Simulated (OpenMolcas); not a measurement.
# Pt⁴⁺ among point charges: CASSCF and CASPT2 levels and susceptibility

Aim: the splitting of the states of Pt⁴⁺ in the field of 5 point charges, its lowest levels with spin-orbit coupling and its magnetic susceptibility.

The numbers are computed with OpenMolcas 26.06 (state-averaged CASSCF and CASPT2, spin-orbit coupling by RASSI with atomic mean-field integrals), except any that are marked as measured or tabulated.

### Step 1. The system

* Species: Pt⁴⁺ (platinum, Z = 78, 74 electrons)
* Basis: ANO-RCC-VDZP [7s6p4d2f], 59 functions
* Scalar Hamiltonian: DKH2, point nucleus
* Inactive shells: 1s 2s 2p 3s 3p 3d 4s 4p 4d 4f 5s 5p
* Active space: 6 electrons in 5 orbitals (5d)
* Some configurations of this space: 5d⁶
* Orbitals: optimised for each spin and parity, averaged over all roots

Outer shells as boxes (Hund's rule):

5d6
```
5d [↑↓][↑ ][↑ ][↑ ][↑ ]
```

The ion sits among 5 point charges of -1 e arranged as a square pyramid (C4v), 2.13 Å from the ion, with the axial distance 2.173 Å.

The work runs as a chain of OpenMolcas steps in one folder; each step below is one input file. Labels, J, g values, rates, χT and fits are worked out afterwards by a script from the matrices that RASSI stores.

### Step 2. GATEWAY and SEWARD: basis and integrals

a.inp

```
&GATEWAY
Coord
1

Pt 0.0 0.0 0.0
Basis=ANO-RCC-VDZP
Group=NoSym
NoMove
AngMom=0.0 0.0 0.0
AMFI
XField
5 Angstrom 0
2.130000 0.000000 0.000000 -1.000000
0.000000 2.130000 0.000000 -1.000000
-2.130000 0.000000 0.000000 -1.000000
0.000000 -2.130000 0.000000 -1.000000
0.000000 0.000000 2.172600 -1.000000
&SEWARD
```

The run is started by

```
$ OMP_NUM_THREADS=1 MOLCAS_MEM=1689 MOLCAS_PROJECT=a pymolcas a.inp > a.log
```

Output:

```text
Basis set label: PT.ANO-RCC...7S6P4D2F.

      Electronic valence basis set:
      ------------------
      Associated Effective Charge  78.000000 au
      Associated Actual Charge     78.000000 au
      Nuclear Model: Point charge

      Shell  nPrim  nBasis  Cartesian Spherical Contaminant
         s      24       7        X
         p      21       6        X
         d      15       4                 X
         f      11       2                 X
                  Relativistic Douglas-Kroll-Hess integrals:
                    - DKH order of Hamiltonian: 2
                    - DKH order of Properties : 0
                  Atomic mean-field integrals
```

### Step 3. Reference wave functions, quintets, 5 roots

a.inp

```
&RASSCF
FileOrb=start.orb
Symmetry=1
Spin=5
nActEl=6 0 0
Inactive=34
Ras2=5
CIRoot=5 5 1
SDav=5
CIMx=300
Iter=120 100
PrWF=0.3
OrbListing=Nothing
MaxOrb=0
>>> COPY $Project.JobIph JOB001
```

The run is started by

```
$ OMP_NUM_THREADS=1 MOLCAS_MEM=1689 MOLCAS_PROJECT=a pymolcas a.inp > a.log
```

start.orb holds the contracted functions of the basis, ordered by shell, or the orbitals of the step before.

Output, shortened:

```text
[...]
      Number of active orbitals                  5
[...]
      Spin quantum number                      2.0
[...]
      Active orbitals                            5
[...]
      Number of CSFs                             5
      Number of root(s) required                 5
[...]
      Convergence after  8 iterations
[...]
      Natural orbitals and occupation numbers for root  1
      sym 1:   1.000000   2.000000   1.000000   1.000000   1.000000
      Natural orbitals and occupation numbers for root  2
      sym 1:   1.000000   1.000000   1.000000   2.000000   1.000000
      Natural orbitals and occupation numbers for root  3
      sym 1:   2.000000   1.000000   1.000000   1.000000   1.000000
::    RASSCF root number  1 Total energy: -18397.32548483
::    RASSCF root number  2 Total energy: -18397.32548483
::    RASSCF root number  3 Total energy: -18397.32170317
::    RASSCF root number  4 Total energy: -18397.31230541
::    RASSCF root number  5 Total energy: -18397.29589127
```

### Step 4. Reference wave functions, triplets, 45 roots

a.inp

```
&RASSCF
FileOrb=start.orb
Symmetry=1
Spin=3
nActEl=6 0 0
Inactive=34
Ras2=5
CIRoot=45 45 1
SDav=45
CIMx=300
Iter=120 100
PrWF=0.3
OrbListing=Nothing
MaxOrb=0
>>> COPY $Project.JobIph JOB002
```

The run is started by

```
$ OMP_NUM_THREADS=1 MOLCAS_MEM=1689 MOLCAS_PROJECT=a pymolcas a.inp > a.log
```

Output, shortened:

```text
[...]
      Number of active orbitals                  5
[...]
      Spin quantum number                      1.0
[...]
      Active orbitals                            5
[...]
      Number of CSFs                            45
      Number of root(s) required                45
[...]
      Convergence after  7 iterations
[...]
      Natural orbitals and occupation numbers for root  1
      sym 1:   0.291687   1.830703   1.136460   1.766209   0.974941
      Natural orbitals and occupation numbers for root  2
      sym 1:   0.291687   1.136460   0.974941   1.830703   1.766209
      Natural orbitals and occupation numbers for root  3
      sym 1:   1.013140   1.671028   1.671028   1.253835   0.390969
::    RASSCF root number  1 Total energy: -18397.24508360
::    RASSCF root number  2 Total energy: -18397.24508360
::    RASSCF root number  3 Total energy: -18397.24035419
[...]
::    RASSCF root number 27 Total energy: -18397.19720571
::    RASSCF root number 28 Total energy: -18397.19698796
::    RASSCF root number 29 Total energy: -18397.19698796
::    RASSCF root number 30 Total energy: -18397.19652407
```

### Step 5. CASSCF: singlets, 50 roots

a.inp

```
&RASSCF
FileOrb=start.orb
Symmetry=1
Spin=1
nActEl=6 0 0
Inactive=34
Ras2=5
CIRoot=50 50 1
SDav=50
CIMx=300
Iter=120 100
PrWF=0.3
OrbListing=Nothing
MaxOrb=0
>>> COPY $Project.JobIph JOB003
```

Output, shortened:

```text
[...]
      Number of active orbitals                  5
[...]
      Spin quantum number                      0.0
[...]
      Active orbitals                            5
[...]
      Number of CSFs                            50
      Number of root(s) required                50
[...]
      Convergence after  7 iterations
[...]
      Natural orbitals and occupation numbers for root  1
      sym 1:   0.148830   1.865605   1.856155   1.865605   0.263806
      Natural orbitals and occupation numbers for root  2
      sym 1:   0.283981   1.829715   1.802784   1.151780   0.931740
      Natural orbitals and occupation numbers for root  3
      sym 1:   0.283981   0.931740   1.802784   1.829715   1.151780
::    RASSCF root number  1 Total energy: -18397.20557980
::    RASSCF root number  2 Total energy: -18397.20132784
::    RASSCF root number  3 Total energy: -18397.20132784
[...]
::    RASSCF root number 27 Total energy: -18397.14814862
::    RASSCF root number 28 Total energy: -18397.13346978
::    RASSCF root number 29 Total energy: -18397.13346978
::    RASSCF root number 30 Total energy: -18397.13296372
```

### Step 6. RASSI: spin-orbit coupling between the states

a.inp

```
&RASSI
NrOfJobIphs=3 5 45 50
1 2 3 4 5
1 2 3 4 5 6 7 8 9 10 11 12 13 14 15 16 17 18 19 20 21 22 23 24 25 26 27
28 29 30 31 32 33 34 35 36 37 38 39 40 41 42 43 44 45
1 2 3 4 5 6 7 8 9 10 11 12 13 14 15 16 17 18 19 20 21 22 23 24 25 26 27
28 29 30 31 32 33 34 35 36 37 38 39 40 41 42 43 44 45 46 47 48 49 50
IphNames
JOB001
JOB002
JOB003
EJob
SpinOrbit
DIPRint=1.0
SOCoupling=1000.0
Subsets=2
Property=9
'ANGMOM' 1 'ANGMOM' 2 'ANGMOM' 3 'MLTPL  1' 1 'MLTPL  1' 2 'MLTPL  1' 3
'AMFI' 1 'AMFI' 2 'AMFI' 3
SOProperty=3
'ANGMOM' 1 'ANGMOM' 2 'ANGMOM' 3
```

The run is started by

```
$ OMP_NUM_THREADS=1 MOLCAS_MEM=1689 MOLCAS_PROJECT=a pymolcas a.inp > a.log
```

Output:

```text
SPIN-FREE ENERGIES:
  (Shifted by EMIN (a.u.) =     -18397.3254848340)

 SF State       Relative EMIN(au)   Rel lowest level(eV)    D:o, cm**(-1)      L_eff

     1             0.0000000000        0.0000000000              0.0000         2.0
     2             0.0000000000        0.0000000000              0.0000         2.0
     3             0.0037816630        0.1029042927            829.9791         2.0
     4             0.0131794285        0.3586305183           2892.5502         2.0
     5             0.0295935607        0.8052818107           6495.0358         2.0
     6             0.0804012356        2.1878290755          17646.0315         4.4
     7             0.0804012356        2.1878290755          17646.0315         4.4
     8             0.0851306440        2.3165228346          18684.0167         4.4
     9             0.0870254600        2.3680834062          19099.8808         4.5
    10             0.0895816416        2.4376406507          19660.8978         4.8
    11             0.0895816416        2.4376406507          19660.8978         4.8
    12             0.0898269046        2.4443145962          19714.7268         4.4
    13             0.0932456038        2.5373421410          20465.0445         4.6
    14             0.0932456038        2.5373421410          20465.0445         4.6
    15             0.0947078284        2.5771312992          20785.9657         4.9
    16             0.0957255818        2.6048257788          21009.3368         4.7
    17             0.1017069820        2.7675879702          22322.1024         2.6
    18             0.1017069820        2.7675879702          22322.1024         2.6
    19             0.1022470595        2.7822842277          22440.6357         4.0
    20             0.1062149835        2.8902569416          23311.4944         3.9
    21             0.1062149835        2.8902569416          23311.4944         3.9
    22             0.1066586819        2.9023305903          23408.8749         3.2
    23             0.1088116582        2.9609160586          23881.3986         2.4
    24             0.1130599600        3.0765182417          24813.7931         2.8
    25             0.1130599600        3.0765182417          24813.7931         2.8
    26             0.1155657346        3.1447038402          25363.7470         4.0
    27             0.1168632658        3.1800114650          25648.5222         3.9
    28             0.1168632658        3.1800114650          25648.5222         3.9
    29             0.1174212659        3.1951954208          25770.9891         3.9
    30             0.1184024583        3.2218950252          25986.3359         3.6
    51             0.1199050344        3.2627822040          26316.1132         5.2
    52             0.1241569979        3.3784840261          27249.3114         5.5
    53             0.1241569979        3.3784840261          27249.3114         5.5
    31             0.1255648347        3.4167932163          27558.2958         3.9
    32             0.1282791273        3.4906528799          28154.0142         4.1
    34             0.1284968726        3.4965780308          28201.8037         3.8
    33             0.1284968726        3.4965780308          28201.8037         3.8
    35             0.1289607618        3.5092011003          28303.6157         3.7
    54             0.1293443326        3.5196385938          28387.7997         5.7
    55             0.1293723832        3.5204018882          28393.9561         5.4
Eigenvalues of complex Hamiltonian:
   -----------------------------------
  (Shifted by EMIN (a.u.) =     -18397.3254848340)

 SO State       Relative EMIN(au)   Rel lowest level(eV)    D:o, cm**(-1)     J-value

     1            -0.0480845160        0.0000000000              0.0000         4.0
     2            -0.0475562998        0.0143734961            115.9301         3.9
     3            -0.0475562998        0.0143734961            115.9301         3.9
     4            -0.0460704999        0.0548041704            442.0254         3.5
     5            -0.0456039166        0.0675005493            544.4286         3.5
     6            -0.0414264825        0.1811743216           1461.2695         2.8
     7            -0.0414264825        0.1811743216           1461.2695         2.8
     8            -0.0313900807        0.4542787280           3664.0050         1.6
     9            -0.0309476171        0.4663187758           3761.1146         1.6
    10            -0.0138838051        0.9306487554           7506.1884         1.2
    11            -0.0130229175        0.9540746987           7695.1314         2.3
    12            -0.0130229175        0.9540746986           7695.1314         2.3
    13            -0.0122465369        0.9752010907           7865.5272         1.5
    14            -0.0099663571        1.0372479462           8365.9689         2.9
    15            -0.0059937998        1.1453467360           9237.8444         1.8
    16            -0.0048812012        1.1756220877           9482.0316         2.1
    17            -0.0048812012        1.1756220876           9482.0316         2.1
    18            -0.0029692185        1.2276497876           9901.6633         2.3
    19             0.0013920592        1.3463261976          10858.8531         1.5
    20             0.0013920592        1.3463261977          10858.8531         1.5
    21             0.0093540236        1.5629822866          12606.3023         2.2
    22             0.0155248297        1.7308984744          13960.6377         1.4
    23             0.0155248297        1.7308984744          13960.6377         1.4
    24             0.0198472221        1.8485167655          14909.2932         0.8
    25             0.0254070147        1.9998064270          16129.5266         1.2
    26             0.0344101069        2.2447930461          18105.4769         3.7
    27             0.0355406729        2.2755573160          18353.6075         3.8
    28             0.0355406729        2.2755573160          18353.6075         3.8
    29             0.0366516848        2.3057894906          18597.4464         3.6
    30             0.0463169372        2.5687944050          20718.7241         3.5
    31             0.0469899673        2.5871084878          20866.4372         1.8
    32             0.0477199352        2.6069719262          21026.6466         2.2
    33             0.0494042717        2.6528050572          21396.3157         3.2
    34             0.0494042717        2.6528050573          21396.3157         3.2
    35             0.0571481097        2.8635256238          23095.8917         2.3
    36             0.0583000253        2.8948708456          23348.7080         2.4
    37             0.0598076503        2.9358954116          23679.5934         3.2
    38             0.0598076503        2.9358954114          23679.5934         3.2
    39             0.0622761696        3.0030672434          24221.3708         4.5
    40             0.0623850348        3.0060296168          24245.2640         4.8
    41             0.0623850348        3.0060296166          24245.2639         4.8
Weights of the five most important spin-orbit-free states for each spin-orbit state.

 SO State  Total energy (au)           Spin-free states, spin, and weights
 -------------------------------------------------------------------------------------------------------
    1        -0.048085       3 2.0  0.4006    1 2.0  0.1906    2 2.0  0.1906   12 1.0  0.0416   29 1.0  0.0386
    2        -0.047556       3 2.0  0.3381    2 2.0  0.2546    1 2.0  0.1774   29 1.0  0.0294   20 1.0  0.0176
    3        -0.047556       3 2.0  0.3381    1 2.0  0.2546    2 2.0  0.1774   29 1.0  0.0294   21 1.0  0.0176
    4        -0.046070       2 2.0  0.2840    1 2.0  0.2840    3 2.0  0.1597    5 2.0  0.0575   19 1.0  0.0473
    5        -0.045604       1 2.0  0.2801    2 2.0  0.2801    3 2.0  0.1635    4 2.0  0.0982   22 1.0  0.0622
    6        -0.041426       2 2.0  0.3030    1 2.0  0.2991    4 2.0  0.1450    5 2.0  0.0774   22 1.0  0.0444
    7        -0.041426       1 2.0  0.3030    2 2.0  0.2991    4 2.0  0.1450    5 2.0  0.0774   22 1.0  0.0444
    8        -0.031390       4 2.0  0.5239    5 2.0  0.2552   24 1.0  0.0403   25 1.0  0.0403   17 1.0  0.0190
    9        -0.030948       4 2.0  0.5113    5 2.0  0.2786   24 1.0  0.0402   25 1.0  0.0402   17 1.0  0.0207
   10        -0.013884       3 2.0  0.3875   18 1.0  0.1091   17 1.0  0.1091    2 2.0  0.0753    1 2.0  0.0753
   11        -0.013023       2 2.0  0.3672    1 2.0  0.3542   23 1.0  0.0622   18 1.0  0.0393   40 1.0  0.0317
   12        -0.013023       1 2.0  0.3672    2 2.0  0.3542   23 1.0  0.0622   17 1.0  0.0393   40 1.0  0.0317
```

These steps: 24 s of run time, 1 thread, shared host.

States without spin-orbit coupling:

```
  state  degeneracy  E (cm-1)  free-ion L (%)
quintet           2         0         D (100)
quintet           1       830         D (100)
quintet           1      2893         D (100)
quintet           1      6495         D (100)
triplet           2     17646          H (72)
triplet           1     18684          H (56)
triplet           1     19100          H (71)
triplet           2     19661          H (81)
triplet           1     19715          H (68)
triplet           2     20465          H (74)
triplet           1     20786          H (92)
triplet           1     21009          H (70)
triplet           2     22322          P (53)
triplet           1     22441          F (42)
triplet           2     23311          F (35)
triplet           1     23409          F (74)
triplet           1     23881          P (72)
triplet           2     24814          F (73)
triplet           1     25364          G (97)
triplet           2     25649          G (68)
triplet           1     25771          F (56)
triplet           1     25986          G (52)
singlet           1     26316          I (57)
singlet           2     27249          I (72)
```

With spin-orbit coupling:

```
E (cm-1)  Degeneracy  2S+1               g
     0.0           1     5                
   115.9           2     5  0.00 0.00 2.90
   442.0           1     5                
   544.4           1     5                
    1461           2     5  0.00 0.00 9.04
    3664           1     5                
    3761           1     5                
    7506           1     5                
    7695           2     5  0.00 0.00 4.47
    7866           1     5                
    8366           1     5                
    9238           1     5                
    9482           2     5  0.00 0.00 2.43
    9902           1     5                
   10859           2     5  0.00 0.00 2.03
   12606           1     5                
   13961           2     5  0.00 0.00 0.48
   14909           1     5                
   16130           1     5                
   18105           1     3                
   18354           2     3  0.00 0.00 0.87
   18597           1     3                
   20719           1     3                
   20866           1     3
```

The table of states holds 24 of 76 computed; the rest, higher up, is left out. Principal g values are given for doublets only; a zero marks a field direction without first-order Zeeman splitting.

Powder χT (cm³ K/mol): 0.12 at 2 K, 0.31 at 5 K, 0.62 at 10 K, 1.23 at 20 K, 2.82 at 50 K, 3.94 at 100 K, 4.32 at 150 K, 4.51 at 200 K, 4.63 at 250 K, 4.71 at 300 K.

Orbitals of the lowest block (energies include the constant potential of the surroundings):

```
shell     space  energy (hartree)  mean occupation  ⟨r²⟩ (bohr²)
   1s  inactive        -2890.8426            2.000      0.000375
   2s  inactive         -514.2504            2.000       0.00612
   2p  inactive         -448.0160            6.000       0.00512
   3s  inactive         -123.7525            2.000        0.0398
   3p  inactive         -104.0043            6.000        0.0407
   3d  inactive          -81.4968           10.000        0.0340
   4s  inactive          -28.4035            2.000         0.195
   4p  inactive          -21.7761            6.000         0.220
   4d  inactive          -13.3487           10.000         0.253
   4f  inactive           -3.9898           14.000         0.317
   5s  inactive           -5.0207            2.000          1.04
   5p  inactive           -3.1459            6.000          1.34
   5d      RAS2                              6.000          2.38
```

[end of part 1 of 2]

Run times: of two timed runs behind this, the shorter took 24 s of wall time and the longer 43 s, on one thread (processor not recorded).
